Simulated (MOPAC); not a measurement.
# InSiH5O (SMILES [SiH3][O][InH2]) at PM7

Aim: the vertical ionisation energy of InSiH5O at PM7, from 2 runs. 

The results are computed with MOPAC 23.2.5.

### 1 The molecule

InSiH5O: 8 atoms, total charge 0, spin state singlet. SMILES: `[SiH3][O][InH2]`. Geometry: optimised at PM7.

Bond lengths: Si1–O2 1.562 Å, O2–In3 2.047 Å, Si1–H4 1.460 Å, Si1–H5 1.460 Å, Si1–H6 1.459 Å, In3–H7 1.730 Å, In3–H8 1.730 Å. Angles: Si1–O2–In3 179.7°, O2–Si1–H4 111.6°, O2–Si1–H5 111.5°, O2–Si1–H6 111.5°, O2–In3–H7 123.3°, O2–In3–H8 123.3°, H4–Si1–H5 107.3°, H4–Si1–H6 107.3°, H5–Si1–H6 107.4°, H7–In3–H8 113.4°.

### 2 Vibrational wavenumbers at PM7

Input file h5inosi.mop:

```
PM7 FORCE THERMO(298,398,100) AUX(PRECISION=6) T=10M THREADS=1
H5InOSi

Si -0.771914 1 1.284993 1 -0.477837 1
O 0.079395 1 0.065754 1 0.001068 1
In 1.189397 1 -1.537806 1 0.624080 1
H -2.121212 1 0.880557 1 -0.861101 1
H -0.169334 1 1.937116 1 -1.636349 1
H -0.901221 1 2.291543 1 0.571057 1
H 2.907297 1 -1.483504 1 0.824140 1
H 0.501330 1 -3.080001 1 1.001374 1
```

Run with:

```
$ mopac h5inosi.mop
```

h5inosi.out:

```text
MOPAC v23.2.5
PM7 CALCULATION RESULTS
[...]
           Empirical Formula: H5 O Si In  =     8 atoms
      MOLECULAR POINT GROUP   :   C1
[...]
 DIPOLE           X         Y         Z       TOTAL
 POINT-CHG.     4.048     0.027    -0.000     4.048
 HYBRID        -1.494    -0.015    -0.001     1.494
 SUM            2.554     0.012    -0.001     2.554
          GRADIENT NORM =   0.00968
[...]
          ZERO POINT ENERGY      26.256 KCAL/MOL
[...]
 FREQUENCY            52.62         Si1 -- H 4         +28.0% (488.3%)      0.0%
[...]
 FREQUENCY           145.52         Si1 -- O 2         +32.1% (207.1%)      0.0%
[...]
 FREQUENCY          2106.86         In3 -- H 8         +50.0% ( 70.7%)     99.5%
[...]
 FREQUENCY          2298.01         Si1 -- H 4         +63.6% ( 80.6%)     99.3%
[...]
 FREQUENCY          2298.96         Si1 -- H 6         +59.7% ( 78.1%)     99.2%
[...]
 FREQUENCY          2314.99         Si1 -- H 6         +35.4% ( 58.8%)     97.8%
[...]
   TEMP. (K)   PARTITION FUNCTION   H.O.F.    ENTHALPY  HEAT CAPACITY ENTROPY
                                   KCAL/MOL   CAL/MOLE    CAL/K/MOL  CAL/K/MOL
 298.00  VIB.     0.3282D+02                  2283.6514    14.7576    14.6009
         ROT.     0.8691D+05                   888.2803     2.9808    25.5806
         INT.     0.2853D+07                  3171.9317    17.7385    40.1815
         TRA.     0.2029D+28                  1480.4672     4.9680    41.1894
         TOT.                      -32.426    4652.3989    22.7065    81.3708
 298.00  VIB.     0.3282D+02                  2283.6514    14.7576    14.6009
         ROT.     0.8691D+05                   888.2803     2.9808    25.5806
[...]
           FORCE CONSTANT IN CARTESIAN COORDINATES (Millidynes/A)
    ATOM   CHEMICAL       X               Y               Z
   NUMBER   SYMBOL  FORCE CONSTANT  FORCE CONSTANT  FORCE CONSTANT
      1      Si        7.419302        4.918940        4.928963
      2       O        7.380687        0.633381        0.626636
      3      In        5.295852        2.752433        1.566171
      4       H        0.704547        2.355334        0.597998
      5       H        0.703364        0.320599        2.636423
      6       H        0.701546        1.757889        1.201586
      7       H        0.906421        1.257450        0.648718
      8       H        0.889555        1.274959        0.648320
[...]
 * JOB ENDED NORMALLY *
[...]
```

Run time: 0.08 s. Hardware: 1 thread of Intel Xeon 6975P-C (Granite Rapids), shared host.

### 3 The doublet cation: the energy at PM7

Input file run.mop:

```
PM7 CHARGE=1 1SCF UHF DISP DOUBLET AUX(PRECISION=6) T=10M THREADS=1
H5InOSi charge 1

Si -0.771914 1 1.284993 1 -0.477837 1
O 0.079395 1 0.065754 1 0.001068 1
In 1.189397 1 -1.537806 1 0.624080 1
H -2.121212 1 0.880557 1 -0.861101 1
H -0.169334 1 1.937116 1 -1.636349 1
H -0.901221 1 2.291543 1 0.571057 1
H 2.907297 1 -1.483504 1 0.824140 1
H 0.501330 1 -3.080001 1 1.001374 1
```

Run with:

```
$ mopac run.mop
```

run.out:

```text
MOPAC v23.2.5
PM7 CALCULATION RESULTS
[...]
           Empirical Formula: H5 O Si In  =     8 atoms
      MOLECULAR POINT GROUP   :   C1
[...]
     SCF FIELD WAS ACHIEVED
[...]
                              SUM =        198.62018 KCAL/MOL = FINAL HEAT OF FORMATION
          TOTAL ENERGY            =       -508.53858 EV
          ELECTRONIC ENERGY       =      -1207.25640 EV
          CORE-CORE REPULSION     =        698.71782 EV
          COSMO AREA              =        129.69 SQUARE ANGSTROMS
          COSMO VOLUME            =        116.20 CUBIC ANGSTROMS
          IONIZATION POTENTIAL    =         15.763126 EV
          ALPHA SOMO LUMO (EV)    =        -15.998 -4.204
          BETA  SOMO LUMO (EV)    =        -15.763 -9.674
          NO. OF ALPHA ELECTRONS  =          9
          NO. OF BETA  ELECTRONS  =          8
          MOLECULAR WEIGHT        =        163.9444         POINT GROUP:  C1
[...]
                             CARTESIAN COORDINATES
   1   Si       -0.771914000     1.284993000    -0.477837000
   2    O        0.079395000     0.065754000     0.001068000
   3   In        1.189397000    -1.537806000     0.624080000
   4    H       -2.121212000     0.880557000    -0.861101000
   5    H       -0.169334000     1.937116000    -1.636349000
   6    H       -0.901221000     2.291543000     0.571057000
   7    H        2.907297000    -1.483504000     0.824140000
   8    H        0.501330000    -3.080001000     1.001374000
           Empirical Formula: H5 O Si In  =     8 atoms
      MOLECULAR POINT GROUP   :   C1
[...]
              NET ATOMIC CHARGES AND DIPOLE CONTRIBUTIONS
  ATOM NO.   TYPE          CHARGE      No. of ELECS.   s-Pop       p-Pop       d-Pop
    1         Si           0.281121        3.7189     0.92855     2.60364     0.18669
    2          O          -0.533953        6.5340     1.73647     4.79748
    3         In           0.680856        2.3191     0.59940     1.71974
    4          H           0.183028        0.8170     0.81697
    5          H           0.136965        0.8630     0.86303
    6          H           0.099508        0.9005     0.90049
    7          H           0.076856        0.9231     0.92314
    8          H           0.075620        0.9244     0.92438
 DIPOLE           X         Y         Z       TOTAL
 POINT-CHG.    -1.917     2.084    -1.203     3.077
 HYBRID        -1.197     1.541    -0.681     2.067
 SUM           -3.115     3.625    -1.884     5.137
[...]
                    (S**2)  =    0.767106
[...]
 * JOB ENDED NORMALLY *
[...]
```

Wall time 0.04 s (1 thread of Intel Xeon 6975P-C (Granite Rapids), shared host).

### 4 Results

Level: PM7.

| quantity | value |
| --- | --- |
| run 2, PM7: heat of formation | -32.4 kcal/mol |
| run 2, PM7: lowest harmonic wavenumber | 53 cm⁻¹ |
| run 2, PM7: highest harmonic wavenumber | 2315 cm⁻¹ |
| run 2, PM7: zero-point energy | 109.9 kJ/mol |
| doublet cation: total energy | -18.68845 Eh |
| doublet cation: HOMO energy (over α and β) | -15.76 eV |
| doublet cation: LUMO energy (over α and β) | -9.67 eV |
| doublet cation: dispersion energy | -0.32 kJ/mol |
| doublet cation: heat of formation | 198.6 kcal/mol |
| doublet cation: ⟨S²⟩ | 0.767 |
| vertical ionisation energy (to the doublet cation) | 10.019 eV |

In words: Removing an electron at fixed nuclei costs 10.02 eV (231 kcal/mol). All 18 modes (run 2, PM7) are real, so the shape is a minimum at this level.
